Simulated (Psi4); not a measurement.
**MP2/def2-TZVP (density fitting, density fitting for correlation, sweep point 5) run of BCl3 (boron trichloride)**

Aim: the vertical singlet–triplet gap of BCl3 (boron trichloride) at MP2/def2-TZVP (density fitting, density fitting for correlation, sweep point 5), from 2 runs. 

The results are computed with Psi4 1.11.

4 further runs of the same task are left out: 4 set aside as unsound or not needed.

## 1. The molecule

The species is BCl3 (4 atoms), meant as a singlet with charge 0. As SMILES, `ClB(Cl)Cl`. The shape is that of a PBE0-D4/def2-TZVP optimisation.

Bond lengths: Cl1–B2 1.737 Å, B2–Cl3 1.737 Å, B2–Cl4 1.737 Å. Angles: Cl1–B2–Cl3 120.0°, Cl1–B2–Cl4 120.0°, Cl3–B2–Cl4 120.0°.

## 2. The energy at MP2/def2-TZVP (density fitting, density fitting for correlation, sweep point 5)

job.py reads:

```python
import psi4

psi4.set_memory('1600 MB')
psi4.set_num_threads(1)
psi4.set_output_file('bcl3.out', False)

mol = psi4.geometry("""
0 1
Cl    -0.48739816     0.97593016     3.09601390
B      0.00000000     0.00000000    -0.00001890
Cl     1.78014091    -2.68919366    -0.61227126
Cl    -1.29276164     1.71324460    -2.48370484
units bohr
symmetry c1
""")

options = {'basis': 'def2-TZVP', 'reference': 'rhf', 'puream': True, 'scf_type': 'df', 'num_frozen_docc': 16, 'd_convergence': 1e-06, 'e_convergence': 1e-06}
psi4.set_options(options)

result, w = psi4.energy('mp2', return_wfn=True)
print(f'total energy {result:.8f} hartree = {result * 27.211386:.5f} eV')
for k, v in sorted(psi4.core.scalar_variables().items()):
    print(f'{k:45s} {v:18.10f}')
```

Command:

```
$ python job.py
```

bcl3.out:

```text
[...]
  Running in c1 symmetry.
[...]
  Nuclear repulsion =  230.173161837595160
[...]
  Multiplicity = 1
[...]
  Nalpha       = 28
  Nbeta        = 28
[...]
    Number of basis functions: 142
[...]
   @DF-RHF iter   1: -1403.31878975999416   -1.66325e-01   2.10415e-03 ADIIS/DIIS
[...]
   @DF-RHF iter   7: -1403.35233942758714   -1.57483e-07   5.82277e-07 DIIS
[...]
    Orbital Energies [Eh]
    ---------------------
    Doubly Occupied:
       1A   -104.856821     2A   -104.856818     3A   -104.856817
       4A    -10.586976     5A    -10.586973     6A    -10.586959
       7A     -8.053705     8A     -8.053701     9A     -8.053700
      10A     -8.052579    11A     -8.052575    12A     -8.052574
      13A     -8.052386    14A     -8.052383    15A     -8.052380
      16A     -7.768916    17A     -1.181324    18A     -1.119779
      19A     -1.119774    20A     -0.706055    21A     -0.612102
      22A     -0.612099    23A     -0.556435    24A     -0.492748
      25A     -0.492746    26A     -0.483298    27A     -0.483295
      28A     -0.457255
[...]
  @DF-RHF Final Energy: -1403.35233942758714
   => Energetics <=
    Nuclear Repulsion Energy =            230.1731618375951598
    One-Electron Energy =               -2397.2644919852687053
    Two-Electron Energy =                 763.7389907200865764
    Total Energy =                      -1403.3523394275869123
[...]
 Multipole Moments:
 ------------------------------------------------------------------------------------
     Multipole            Electronic (a.u.)      Nuclear  (a.u.)        Total (a.u.)
 ------------------------------------------------------------------------------------
 L = 1.  Multiply by 2.5417464519 to convert [e a0] to [Debye]
 Dipole X            :         -0.0000184           -0.0000020           -0.0000204
 Dipole Y            :          0.0000348           -0.0000020            0.0000328
 Dipole Z            :         -0.0000571            0.0000100           -0.0000470
 Magnitude           :                                                    0.0000609
[...]
```

On the terminal:

```text
total energy -1404.00315513 hartree = -38204.87180 eV
CURRENT CORRELATION ENERGY                         -0.6508157013
CURRENT ENERGY                                  -1404.0031551289
CURRENT REFERENCE ENERGY                        -1403.3523394276
CUSTOM SCS-MP2 CORRELATION ENERGY                  -0.6343533199
CUSTOM SCS-MP2 TOTAL ENERGY                     -1403.9866927475
DD SOLVATION ENERGY                                 0.0000000000
HF KINETIC ENERGY                                1403.4292423418
HF POTENTIAL ENERGY                             -2806.7815817694
HF TOTAL ENERGY                                 -1403.3523394276
HF VIRIAL RATIO                                     1.9999452036
MP2 CORRELATION ENERGY                             -0.6508157013
MP2 DOUBLES ENERGY                                 -0.6508157013
MP2 OPPOSITE-SPIN CORRELATION ENERGY               -0.4816324070
MP2 SAME-SPIN CORRELATION ENERGY                   -0.1691832943
MP2 SINGLES ENERGY                                 -0.0000000000
MP2 TOTAL ENERGY                                -1404.0031551289
NUCLEAR REPULSION ENERGY                          230.1731618376
ONE-ELECTRON ENERGY                             -2397.2644919853
PCM POLARIZATION ENERGY                             0.0000000000
PE ENERGY                                           0.0000000000
SCF ITERATION ENERGY                            -1403.3523394276
SCF ITERATIONS                                      7.0000000000
SCF TOTAL ENERGY                                -1403.3523394276
SCS-MP2 CORRELATION ENERGY                         -0.6343533199
SCS-MP2 TOTAL ENERGY                            -1403.9866927475
TWO-ELECTRON ENERGY                               763.7389907201
```

Run time: 5.1 s. Hardware: 1 thread of Intel Xeon at 2.70GHz, shared host; peak memory 0.28 GiB.

## 3. The triplet, same level

run.py reads:

```python
import psi4

psi4.set_memory(1600000000)
psi4.set_num_threads(1)
psi4.set_output_file('psi4.out', False)

geom = psi4.geometry("""
0 3
Cl    -0.48739816     0.97593016     3.09601390
B      0.00000000     0.00000000    -0.00001890
Cl     1.78014091    -2.68919366    -0.61227126
Cl    -1.29276164     1.71324460    -2.48370484
units bohr
symmetry c1
""")

options = {'basis': 'def2-TZVP', 'reference': 'uhf', 'puream': True, 'scf_type': 'df', 'num_frozen_docc': 16, 'd_convergence': 1e-06, 'e_convergence': 1e-06, 'maxiter': 100}
psi4.set_options(options)

e_tot, wfn = psi4.energy("mp2", return_wfn=True)
print(f'mp2 energy: {e_tot:.10f} Eh')
```

Command:

```
$ python run.py
```

psi4.out:

```text
[...]
  Running in c1 symmetry.
[...]
  Nuclear repulsion =  230.173161837595160
[...]
  Multiplicity = 3
[...]
  Nalpha       = 29
  Nbeta        = 27
[...]
    Number of basis functions: 142
[...]
   @DF-UHF iter   1: -1403.07850893425575    7.39562e-02   1.68548e-03 DIIS/ADIIS
[...]
   @DF-UHF iter   9: -1403.10975483169818   -4.28990e-08   3.14200e-07 DIIS
[...]
   @S^2 Observed:                2.045770109E+00
[...]
    Orbital Energies [Eh]
    ---------------------
    Alpha Occupied:
       1A   -104.886810     2A   -104.886713     3A   -104.886710
       4A    -10.613745     5A    -10.613655     6A    -10.613646
       7A     -8.088470     8A     -8.088369     9A     -8.088365
      10A     -8.078995    11A     -8.078905    12A     -8.078900
      13A     -8.077285    14A     -8.077195    15A     -8.077191
      16A     -7.662528    17A     -1.199829    18A     -1.144511
      19A     -1.144455    20A     -0.726649    21A     -0.620966
      22A     -0.620961    23A     -0.591112    24A     -0.526016
      25A     -0.525995    26A     -0.514002    27A     -0.513955
      28A     -0.508034    29A     -0.233819
    Alpha Virtual:
[...]
  @DF-UHF Final Energy: -1403.10975483169818
   => Energetics <=
    Nuclear Repulsion Energy =            230.1731618375951598
    One-Electron Energy =               -2396.5233564579848462
    Two-Electron Energy =                 763.2404397886914467
    Total Energy =                      -1403.1097548316981829
  UHF NO Occupations:
  HONO-2 :   27  A 1.9936903
  HONO-1 :   28  A 1.0000000
[...]
 Multipole Moments:
 ------------------------------------------------------------------------------------
     Multipole            Electronic (a.u.)      Nuclear  (a.u.)        Total (a.u.)
 ------------------------------------------------------------------------------------
 L = 1.  Multiply by 2.5417464519 to convert [e a0] to [Debye]
 Dipole X            :         -0.0001648           -0.0000020           -0.0001668
 Dipole Y            :          0.0003107           -0.0000020            0.0003086
 Dipole Z            :          0.0008795            0.0000100            0.0008895
 Magnitude           :                                                    0.0009562
[...]
```

The script printed:

```text
mp2 energy: -1403.7733422308 Eh
```

Wall time 5.1 s (1 thread of Intel Xeon at 2.70GHz, shared host); peak memory 0.28 GiB.

## 4. Results

Level: MP2/def2-TZVP (density fitting, density fitting for correlation, sweep point 5), 16 core orbitals frozen.

| quantity | value |
| --- | --- |
| singlet: total energy | -1404.00316 Eh |
| singlet: HOMO energy (Hartree–Fock orbitals) | -12.44 eV |
| singlet: LUMO energy (Hartree–Fock orbitals) | 2.19 eV |
| singlet: HOMO–LUMO gap (Hartree–Fock orbitals) | 14.63 eV |
| singlet: correlation energy (16 core orbitals frozen) | -650.8 mEh |
| triplet: total energy | -1403.77334 Eh |
| triplet: HOMO energy (Hartree–Fock orbitals) (highest over α and β) | -6.36 eV |
| triplet: LUMO energy (Hartree–Fock orbitals) (lowest over α and β) | -4.83 eV |
| triplet: correlation energy (16 core orbitals frozen) | -663.6 mEh |
| triplet: ⟨S²⟩ of the reference determinant | 2.046 |
| vertical energy of the triplet above the singlet | 6.254 eV |

**Reading.** At this shape the triplet lies 6.25 eV (603 kJ/mol) above the singlet.
